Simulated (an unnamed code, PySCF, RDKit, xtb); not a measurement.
**AlCl2O−: a search for the lowest isomer**

Only the formula AlCl2O− is given (charge -1). Aim: find the structure of lowest free energy at 298.15 K, then its properties.

Plan: many cheap relaxations first (GFN2-xTB), then density-functional screening, relaxation at B3LYP-D3(BJ)/def2-SVPD, vibrations and a final energy. The numbers are computed, not measured.

3 further runs of the same task are left out: 3 set aside as unsound or not needed.

### 1 Possible bonding patterns

All bonding patterns within simple valence rules are listed by program: one Lewis structure each, at most two rings and one unusual centre or charged pair. O–O, O–halogen and N–halogen bonds and N–N–N chains are not drawn. That gives 1 candidate.

| label | SMILES | spin |
| --- | --- | --- |
| c626 | [O-][Al]([Cl])[Cl] | singlet |

Candidates are built by distance geometry, with a force field where one applies, in up to four conformers (letters a to d). 10 starts with atoms placed at random are added, to find patterns that the rules miss.

### 2 Search with GFN2-xTB

All 11 starts are relaxed the same way. One of them, c985 (atoms placed at random), in full:

start.xyz

```xyz
4
c985
Al     0.915170     0.188810     0.981780
Cl    -0.393960    -0.511290    -0.600110
Cl    -1.771130    -0.404110     0.562670
O      1.376490    -0.286600    -0.520440
```

Command:

```bash
$ xtb start.xyz --gfn 2 --opt --chrg -1
```

What it wrote (excerpt; [...] marks lines left out):

```text
* xtb version 6.7.1
[...]
          :  # basis functions                  34          :
[...]
          :  # electrons                        24          :
[...]
          :  Hamiltonian                  GFN2-xTB          :
[...]
          :  net charge                         -1          :
          :  unpaired electrons                  0          :
[...]
   *** convergence criteria satisfied after 19 iterations ***
[...]
   *** GEOMETRY OPTIMIZATION CONVERGED AFTER 31 ITERATIONS ***
[...]
   *** convergence criteria satisfied after 3 iterations ***
[...]
         ::                     SUMMARY                     ::
         :::::::::::::::::::::::::::::::::::::::::::::::::::::
         :: total energy             -14.578497375091 Eh    ::
         :: gradient norm              0.001148058511 Eh/a0 ::
         :: HOMO-LUMO gap              1.553267562963 eV    ::
         ::.................................................::
         :: SCC energy               -14.620087105949 Eh    ::
         :: -> isotropic ES            0.201516375988 Eh    ::
         :: -> anisotropic ES         -0.003729155468 Eh    ::
         :: -> anisotropic XC         -0.023845592675 Eh    ::
         :: -> dispersion             -0.002679386436 Eh    ::
         :: repulsion energy           0.041589730858 Eh    ::
         :: add. restraining           0.000000000000 Eh    ::
         :: total charge              -1.000000000000 e     ::
         :::::::::::::::::::::::::::::::::::::::::::::::::::::
[...]
        12        2.0000           -0.2067524              -5.6260 (HOMO)
        13                         -0.1496709              -4.0728 (LUMO)
[...]
     #   Z          covCN         q      C6AA      α(0)
     1  13 Al       1.505     0.325   204.254    35.282
     2  17 Cl       1.068     0.089    96.589    15.036
     3  17 Cl       0.299    -0.920   124.834    17.016
     4   8 O        0.736    -0.493    23.696     6.523
[...]
     #   Z sym  total        # sym  WBO       # sym  WBO       # sym  WBO
 ---------------------------------------------------------------------------
     1  13 Al   3.754 --     4 O    2.101     2 Cl   1.578
     2  17 Cl   1.784 --     1 Al   1.578     4 O    0.162
     3  17 Cl   0.120
     4   8 O    2.262 --     1 Al   2.101     2 Cl   0.162
 ---------------------------------------------------------------------------
[...]
molecular dipole:
                 x           y           z       tot (Debye)
 q only:        3.918       0.558      -0.948
   full:        2.413       0.481      -0.633       6.458
molecular quadrupole (traceless):
[...]
          | TOTAL ENERGY              -14.578497375091 Eh   |
          | GRADIENT NORM               0.001148058511 Eh/α |
          | HOMO-LUMO GAP               1.553267562963 eV   |
           -------------------------------------------------
[...]
```

### 3 Distinct minima at GFN2-xTB

11 of the 11 relaxations converged; 8 ended on a minimum already found. 3 distinct structures remain:

| label | start | SMILES after | spin | energy (kcal/mol) | note |
| --- | --- | --- | --- | --- | --- |
| c379 | random and drawn | [O][Al]([Cl])[Cl] ‡ | singlet | 0.0 |  |
| c985 | random | [Cl].[O][Al][Cl] ‡ | singlet | 46.9 | fell apart |
| c709 | random | [Cl].[O][Al][Cl] ‡ | singlet | 67.4 | fell apart |

‡ marks the bonded skeleton alone, with all bonds drawn single: no Lewis structure was assigned that passes a check against the bond lengths.

### 4 Single points on the low minima

A choice of the minima (the low ones first, few conformers of a pattern, up to a cap) and the lowest that fell apart get a single point at r2SCAN-D4/def2-SVPD on the tight-binding geometry, and one at HF/STO-3G for comparison. The lowest singlets are also tried as triplets at the same geometry (label ending in t). The first, c379:

input.yaml

```yaml
crystal:
  periodic: [false, false, false]
  atoms:
    - {symbol: Al, position_ang: [0.196322, -0.533174, 0.154977]}
    - {symbol: Cl, position_ang: [-0.885637, -2.348833, 0.365315]}
    - {symbol: Cl, position_ang: [-1.045843, 0.619953, -1.125169]}
    - {symbol: O, position_ang: [1.590608, -0.135846, 0.796657]}
basis:
  gaussian: {orbitals: def2-SVPD}
total_charge: -1
hamiltonian: {xc: {name: r2SCAN}, dispersion: d4}
scf: {lower_state_search: "off"}
```

Command:

```bash
$ dft run input.yaml --threads 1 --pin off --max-ram 2610MiB --events-out events.jsonl --progress --plain --runs-dir runs
```

What it wrote (excerpt; [...] marks lines left out):

```text
Warning: RAYON_NUM_THREADS=1 ignored (pool sized by the plan → 1); use --threads N
Functional definition: r2SCAN
  name "r2SCAN"
[...]
966 factors; their error is unknown
[...]
mean field -33681.35732197 eV, -1237.7670515385 hartree, gradient 6.7e-6 eV, S^2 0.000000; 0 other end points of the search recorded, 0 dependent functions left out
reference -33681.35733431 eV, -1237.7670519921 hartree; 28, 28 occupied and 73, 73 virtual orbitals, 966 factors
Total energy: -33681.38555654 eV, -1237.7680891398 hartree
Checks for a lower state left out: stability, starts, cluster_reference, orbital_swaps, neighbouring_geometries, increment
```

It took 0.86 s on 1 thread of AMD EPYC 9B45 (Zen 5), shared host.

Relative energies in kcal/mol, each column from its lowest structure that stays in one piece:

| label | SMILES | spin | GFN2-xTB | HF/STO-3G | r2SCAN-D4/def2-SVPD |
| --- | --- | --- | --- | --- | --- |
| c379 | [O][Al]([Cl])[Cl] ‡ | singlet | 0.0 | 0.0 | 0.0 |
| c985 | [Cl].[O][Al][Cl] ‡ | singlet | 46.9 | 108.5 | 64.2 |
| c379t | [O][Al]([Cl])[Cl] ‡ | triplet | – | – | 92.2 |

‡ marks the bonded skeleton alone, with all bonds drawn single: no Lewis structure was assigned that passes a check against the bond lengths.

### 5 Third filter: density-functional geometries

2 candidates are relaxed at B3LYP-D3(BJ)/def2-SVPD (chosen among the lowest in one piece, with other spins of them). The first, c379:

input.yaml

```yaml
crystal:
  periodic: [false, false, false]
  atoms:
    - symbol: Al
      position_ang: [0.196322, -0.533174, 0.154977]
    - symbol: Cl
      position_ang: [-0.885637, -2.348833, 0.365315]
    - symbol: Cl
      position_ang: [-1.045843, 0.619953, -1.125169]
    - symbol: O
      position_ang: [1.590608, -0.135846, 0.796657]
basis:
  gaussian: {orbitals: def2-SVPD}
total_charge: -1
hamiltonian: {xc: {name: B3LYP}, dispersion: d3bj}
scf: {lower_state_search: "off"}
relax: {f_tol: 0.003}
```

Command:

```bash
$ dft run input.yaml --threads 1 --pin off --max-ram 2610MiB --events-out events.jsonl --progress --plain --runs-dir runs
```

What it wrote (excerpt; [...] marks lines left out):

```text
Warning: RAYON_NUM_THREADS=1 ignored (pool sized by the plan → 1); use --threads N
[...]
Functional definition: B3LYP
  name "B3LYP"
[...]
979 factors; integrals over basis functions are off by at most 3.6e-4 eV
[...]
mean field -33685.84741990 eV, -1237.9320595939 hartree, gradient 6.9e-6 eV, S^2 0.000000; 0 other end points of the search recorded, 0 dependent functions left out
[...]
reference -33685.84763474 eV, -1237.9320674890 hartree; 28, 28 occupied and 73, 73 virtual orbitals, 979 factors
relax step   1: F+E_penalty+E_count = -33686.04361402 eV  Δ(F+E_penalty+E_count) = +0.000e0 eV  max|allowed force component| = 2.117e0 eV/Å  Δτ_max = 0.0000 Å  (14 SCF iters, accepted)
[...]
relax step   4: F+E_penalty+E_count = -33686.17564209 eV  Δ(F+E_penalty+E_count) = -2.303e-4 eV  max|allowed force component| = 5.944e-3 eV/Å  Δτ_max = 0.0034 Å  (14 SCF iters, accepted)
[...]
relax step   5: F+E_penalty+E_count = -33686.17564252 eV  Δ(F+E_penalty+E_count) = -4.363e-7 eV  max|allowed force component| = 1.935e-3 eV/Å  Δτ_max = 0.0002 Å  (12 SCF iters, accepted)
Total energy: -33686.17586009 eV, -1237.9441295481 hartree
Atom 0 at     0.196655    -0.533121     0.155094 Å, force     0.001935     0.000541     0.000868 eV/Å
Atom 1 at    -0.906764    -2.415039     0.383891 Å, force    -0.000529    -0.000507    -0.000069 eV/Å
Atom 2 at    -1.073342     0.672306    -1.166099 Å, force    -0.000567     0.000200    -0.000424 eV/Å
Atom 3 at     1.638901    -0.122046     0.818894 Å, force    -0.000838    -0.000234    -0.000376 eV/Å
Dipole moment:    -0.860951    -0.245391    -0.396255 e Å
Checks for a lower state left out: stability, starts, cluster_reference, orbital_swaps, neighbouring_geometries, increment
```

Wall time 5.4 s (1 thread of AMD EPYC 9B45 (Zen 5), shared host).

Energy change by step (eV): 0.0000, -0.1122, -0.1318, -0.1320, -0.1320.

After the run. Bond lengths: Al1–Cl2 2.194 Å, Al1–Cl3 2.194 Å, Al1–O4 1.640 Å. Angles: Cl2–Al1–Cl3 104.1°, Cl2–Al1–O4 128.0°, Cl3–Al1–O4 128.0°.

### 6 Ranking at B3LYP-D3(BJ)/def2-SVPD

| label | spin | r2SCAN-D4/def2-SVPD (kcal/mol) | B3LYP-D3(BJ)/def2-SVPD, relaxed (kcal/mol) | time |
| --- | --- | --- | --- | --- |
| c379 | singlet | 0.0 | 0.0 | 5.4 s |
| c379t | triplet | 92.2 | 52.7 | 49 s |

c379: Bond lengths: Al1–Cl2 2.194 Å, Al1–Cl3 2.194 Å, Al1–O4 1.640 Å. Angles: Cl2–Al1–Cl3 104.1°, Cl2–Al1–O4 128.0°, Cl3–Al1–O4 128.0°.

c379t: Bond lengths: Al1–Cl2 2.244 Å, Al1–Cl3 2.244 Å, Al1–O4 1.814 Å. Angles: Cl2–Al1–Cl3 111.6°, Cl2–Al1–O4 104.3°, Cl3–Al1–O4 104.3°.

### 7 Vibrations and thermal terms

The lowest few in one piece go on as finalists. Harmonic vibrations at B3LYP-D3(BJ)/def2-SVPD test each finalist and give the zero-point energy and the thermal terms. The first, c379:

input.yaml

```yaml
crystal:
  periodic: [false, false, false]
  atoms:
    - {symbol: Al, position_ang: [0.196655, -0.533121, 0.155094]}
    - {symbol: Cl, position_ang: [-0.906764, -2.415039, 0.383891]}
    - {symbol: Cl, position_ang: [-1.073342, 0.672306, -1.166099]}
    - {symbol: O, position_ang: [1.638901, -0.122046, 0.818894]}
basis:
  gaussian: {orbitals: def2-SVPD}
total_charge: -1
hamiltonian: {xc: {name: B3LYP}, dispersion: d3bj}
scf: {lower_state_search: "off"}
phonons: {}
```

Command:

```bash
$ dft run input.yaml --threads 1 --pin off --max-ram 2610MiB --events-out events.jsonl --progress --plain --runs-dir runs
```

What it wrote (excerpt; [...] marks lines left out):

```text
Warning: RAYON_NUM_THREADS=1 ignored (pool sized by the plan → 1); use --threads N
[... 2 set-up lines as earlier in the session ...]
[...]
977 factors; integrals over basis functions are off by at most 2.5e-4 eV
[...]
mean field -33685.98622451 eV, -1237.9371605690 hartree, gradient 4.0e-6 eV, S^2 0.000000; 0 other end points of the search recorded, 0 dependent functions left out
[...]
reference -33685.98644207 eV, -1237.9371685644 hartree; 28, 28 occupied and 73, 73 virtual orbitals, 977 factors
[...]
977 factors; integrals over basis functions are off by at most 2.5e-4 eV
mean field -33685.98618733 eV, -1237.9371592029 hartree, gradient 1.2e-6 eV, S^2 0.000000; 0 other end points of the search recorded, 0 dependent functions left out
[...]
reference -33685.98640490 eV, -1237.9371671983 hartree; 28, 28 occupied and 73, 73 virtual orbitals, 977 factors
[...]
977 factors; integrals over basis functions are off by at most 2.5e-4 eV
mean field -33685.98614079 eV, -1237.9371574924 hartree, gradient 9.8e-7 eV, S^2 0.000000; 0 other end points of the search recorded, 0 dependent functions left out
[...]
reference -33685.98635832 eV, -1237.9371654868 hartree; 28, 28 occupied and 73, 73 virtual orbitals, 977 factors
Total energy: -33686.17585578 eV, -1237.9441293898 hartree
Atom 0 at     0.196655    -0.533121     0.155094 Å, force     0.001897     0.000529     0.000850 eV/Å
Atom 1 at    -0.906764    -2.415039     0.383891 Å, force    -0.000527    -0.000502    -0.000069 eV/Å
Atom 2 at    -1.073342     0.672306    -1.166099 Å, force    -0.000564     0.000198    -0.000420 eV/Å
Atom 3 at     1.638901    -0.122046     0.818894 Å, force    -0.000806    -0.000224    -0.000360 eV/Å
Dipole moment:    -0.860951    -0.245391    -0.396255 e Å
Vibrations: 155.47 207.74 246.01 380.42 458.06 1014.52 cm⁻¹, zero-point energy 0.152638 eV
Checks for a lower state left out: stability, starts, cluster_reference, orbital_swaps, neighbouring_geometries, increment
```

Run time: 14 s. Hardware: 1 thread of AMD EPYC 9B45 (Zen 5), shared host.

### 8 Thermal terms of the finalists

At 298.15 K and 1 atm, ideal gas, rigid rotor and harmonic oscillator:

| label | SMILES | spin | point group | lowest mode (cm⁻¹) | zero-point (kcal/mol) | G − E (kcal/mol) |
| --- | --- | --- | --- | --- | --- | --- |
| c379 | [O-][Al]([Cl])[Cl] | singlet | C2v | 155 | 3.5 | -14.9 |
| c379t | [O-][Al]([Cl])[Cl] | triplet | Cs | 80 | 2.6 | -17.5 |

### 9 Last filter: a higher level

Single points at CCSD(T)/def2-SVPD + MP2/def2-TZVPPD - MP2/def2-SVPD on the refined geometries decide the order.

c379, CCSD(T)/def2-SVPD:

input.yaml

```yaml
crystal:
  periodic: [false, false, false]
  atoms:
    - symbol: Al
      position_ang: [0.196655, -0.533121, 0.155094]
    - symbol: Cl
      position_ang: [-0.906764, -2.415039, 0.383891]
    - symbol: Cl
      position_ang: [-1.073342, 0.672306, -1.166099]
    - symbol: O
      position_ang: [1.638901, -0.122046, 0.818894]
basis:
  gaussian:
    orbitals: def2-SVPD
total_charge: -1
correlation:
  method: ccsd_t
  frozen_orbitals: {Cl: 5, O: 1, Al: 5}
```

Command:

```bash
$ dft run input.yaml --threads 1 --pin off --max-ram 2610MiB --events-out events.jsonl --progress --plain --runs-dir runs
```

What it wrote (excerpt; [...] marks lines left out):

```text
Warning: RAYON_NUM_THREADS=1 ignored (pool sized by the plan → 1); use --threads N
Functional definition: HF
  name "HF"
[...]
923 factors; integrals over basis functions are off by at most 3.2e-4 eV
[...]
mean field -33621.99538669 eV, -1235.5855406538 hartree, gradient 1.8e-6 eV, S^2 0.000000; 0 other end points of the search recorded, 0 dependent functions left out
16 core orbitals not correlated: weight in the atoms' cores, before any rotation towards them, 1.000 or more for the frozen orbitals, at most 0.000 for the correlated occupied ones
reference -33621.99538669 eV, -1235.5855406538 hartree; 12, 12 occupied and 73, 73 virtual orbitals, 923 factors
second order -15.50333064 eV of doubles, -0.00000000 eV of singles
cycle   1  -15.46438682 eV  change    3.9e-2 eV  update   1.4e-1
[...]
cycle  12  -15.98283944 eV  change    1.3e-5 eV  update   6.3e-6
perturbative correction -0.53254308 eV, -0.0195705972 hartree
Total energy: -33638.51076921 eV, -1236.1924697669 hartree
```

Run time: 2.3 s. Hardware: 1 thread of AMD EPYC 9B45 (Zen 5), shared host.

### 10 c379 at MP2/def2-TZVPPD

input.yaml

```yaml
crystal:
  periodic: [false, false, false]
  atoms:
    - {symbol: Al, position_ang: [0.196655, -0.533121, 0.155094]}
    - {symbol: Cl, position_ang: [-0.906764, -2.415039, 0.383891]}
    - {symbol: Cl, position_ang: [-1.073342, 0.672306, -1.166099]}
    - {symbol: O, position_ang: [1.638901, -0.122046, 0.818894]}
basis:
  gaussian: {orbitals: def2-TZVPPD.json}
total_charge: -1
correlation: {method: mp2, frozen_orbitals: {Cl: 5, O: 1, Al: 5}}
```

The basis set def2-TZVPPD is read from a file made from the Basis Set Exchange's data (not shown).

Command:

```bash
$ dft run input.yaml --threads 1 --pin off --max-ram 2610MiB --events-out events.jsonl --progress --plain --runs-dir runs
```

What it wrote:

```text
Warning: RAYON_NUM_THREADS=1 ignored (pool sized by the plan → 1); use --threads N
[... 2 set-up lines as earlier in the session ...]
  exchange = exact_x
  correlation = 0
1117 factors; integrals over basis functions are off by at most 8.7e-4 eV
mean field evaluation 1: about -33631.2200 eV, gradient 3.9e1 eV
mean field evaluation 2: about -33631.3488 eV, gradient 4.0e1 eV
mean field evaluation 4: about -33634.8100 eV, gradient 3.2e0 eV
mean field evaluation 8: about -33634.8740 eV, gradient 4.1e-1 eV
mean field evaluation 16: about -33634.8757 eV, gradient 1.7e-6 eV
mean field -33634.87567203 eV, -1236.0588824095 hartree, gradient 1.7e-6 eV, S^2 0.000000; 0 other end points of the search recorded, 0 dependent functions left out
16 core orbitals not correlated: weight in the atoms' cores, before any rotation towards them, 1.000 or more for the frozen orbitals, at most 0.000 for the correlated occupied ones
reference -33634.87567203 eV, -1236.0588824095 hartree; 12, 12 occupied and 162, 162 virtual orbitals, 1117 factors
second order -19.45980789 eV of doubles, -0.00000000 eV of singles
Total energy: -33654.33547992 eV, -1236.7740171591 hartree
```

Wall time 2.2 s (1 thread of AMD EPYC 9B45 (Zen 5), shared host).

### 11 c379t at CCSD(T)/def2-SVPD

input.yaml

```yaml
crystal:
  periodic: [false, false, false]
  atoms:
    - {symbol: Al, position_ang: [-0.240474, -0.358135, 0.550605]}
    - {symbol: Cl, position_ang: [-0.647339, -2.556404, 0.356620]}
    - {symbol: Cl, position_ang: [-0.826101, 0.756700, -1.306742]}
    - {symbol: O, position_ang: [1.569363, -0.240061, 0.591297]}
basis:
  gaussian: {orbitals: def2-SVPD}
total_charge: -1
magnetization: {spin_polarized: true, initial_magnetization: 2}
correlation: {method: ccsd_t, frozen_orbitals: {Cl: 5, O: 1, Al: 5}}
scf: {omitted_lower_state_checks: [cluster_reference]}
```

Command:

```bash
$ dft run input.yaml --threads 1 --pin off --max-ram 2610MiB --events-out events.jsonl --progress --plain --runs-dir runs
```

What it wrote (excerpt; [...] marks lines left out):

```text
Warning: RAYON_NUM_THREADS=1 ignored (pool sized by the plan → 1); use --threads N
[... 2 set-up lines as earlier in the session ...]
[...]
923 factors; integrals over basis functions are off by at most 4.8e-4 eV
[...]
mean field -33621.29132314 eV, -1235.5596667956 hartree, gradient 2.5e-6 eV, S^2 2.010027; 6 other end points of the search recorded, 0 dependent functions left out
16 core orbitals not correlated: weight in the atoms' cores, before any rotation towards them, 1.000 or more for the frozen orbitals, at most 0.000 for the correlated occupied ones
reference -33621.29132314 eV, -1235.5596667956 hartree; 13, 11 occupied and 72, 74 virtual orbitals, 923 factors
second order -13.44286797 eV of doubles, -0.00000000 eV of singles
cycle   1  -14.12392933 eV  change   -6.8e-1 eV  update   8.4e-2
[...]
cycle  11  -14.47913182 eV  change   -1.8e-6 eV  update   2.7e-5
perturbative correction -0.38902313 eV, -0.0142963363 hartree
Total energy: -33636.15947809 eV, -1236.1060614120 hartree
Checks for a lower state left out: cluster_reference
```

It took 14 s on 1 thread of AMD EPYC 9B45 (Zen 5), shared host; peak memory 0.7 GiB.

### 12 Free energies and the winner

Energies in kcal/mol from c379; G adds the thermal terms to the CCSD(T)/def2-SVPD + MP2/def2-TZVPPD - MP2/def2-SVPD energy. The columns left of the relaxed level are at the tight-binding geometries.

| label | SMILES | spin | r2SCAN-D4/def2-SVPD | B3LYP-D3(BJ)/def2-SVPD | HF/def2-SVPD | MP2/def2-SVPD | CCSD(T)/def2-SVPD + MP2/def2-TZVPPD - MP2/def2-SVPD | G | share at equilibrium | T1 |
| --- | --- | --- | --- | --- | --- | --- | --- | --- | --- | --- |
| c379 | [O-][Al]([Cl])[Cl] | singlet | 0.0 | 0.0 | 0.0 | 0.0 | 0.0 | 0.0 | 100.0 % | 0.019 |
| c379t | [O-][Al]([Cl])[Cl] | triplet | 92.2 | 52.7 | 16.2 | 63.8 | 57.6 | 55.0 | < 0.1 % | 0.016 |

Lowest found: c379, `[O-][Al]([Cl])[Cl]`, a singlet of point group C2v. Bond lengths: Al1–Cl2 2.194 Å, Al1–Cl3 2.194 Å, Al1–O4 1.640 Å. Angles: Cl2–Al1–Cl3 104.1°, Cl2–Al1–O4 128.0°, Cl3–Al1–O4 128.0°.

```xyz
4

Al    0.1967   -0.5331    0.1551
Cl   -0.9068   -2.4150    0.3839
Cl   -1.0733    0.6723   -1.1661
O     1.6389   -0.1220    0.8189
```

### 13 Density, orbitals and dipole (PBE0/def2-TZVPD)

input.yaml

```yaml
crystal:
  periodic: [false, false, false]
  atoms:
    - {symbol: Al, position_ang: [0.196655, -0.533121, 0.155094]}
    - {symbol: Cl, position_ang: [-0.906764, -2.415039, 0.383891]}
    - {symbol: Cl, position_ang: [-1.073342, 0.672306, -1.166099]}
    - {symbol: O, position_ang: [1.638901, -0.122046, 0.818894]}
basis:
  gaussian:
    orbitals: def2-TZVPD
total_charge: -1
hamiltonian:
  xc: {name: PBE0}
output:
  forces: true
  orbitals: {seedname: orbitals}
```

Command:

```bash
$ dft run input.yaml --threads 1 --pin off --max-ram 2610MiB --events-out events.jsonl --progress --plain --runs-dir runs
```

What it wrote (excerpt; [...] marks lines left out):

```text
Warning: RAYON_NUM_THREADS=1 ignored (pool sized by the plan → 1); use --threads N
Functional definition: PBE0
  name "PBE0"
[...]
1094 factors; their error is unknown
[...]
mean field -33683.94910157 eV, -1237.8622976820 hartree, gradient 1.6e-5 eV, S^2 0.000000; 0 other end points of the search recorded, 0 dependent functions left out
[...]
reference -33683.94914361 eV, -1237.8622992269 hartree; 28, 28 occupied and 147, 147 virtual orbitals, 1094 factors
Total energy: -33683.94914361 eV, -1237.8622992269 hartree
Atom 0 at     0.196655    -0.533121     0.155094 Å, force     0.354990     0.101168     0.163360 eV/Å
Atom 1 at    -0.906764    -2.415039     0.383891 Å, force     0.167074     0.278803    -0.031746 eV/Å
Atom 2 at    -1.073342     0.672306    -1.166099 Å, force     0.191643    -0.176552     0.196863 eV/Å
Atom 3 at     1.638901    -0.122046     0.818894 Å, force    -0.713707    -0.203418    -0.328476 eV/Å
Dipole moment:    -0.858362    -0.244653    -0.395064 e Å
```

It took 2.7 s on 1 thread of AMD EPYC 9B45 (Zen 5), shared host.

(Part 1 of 2 ends here.)
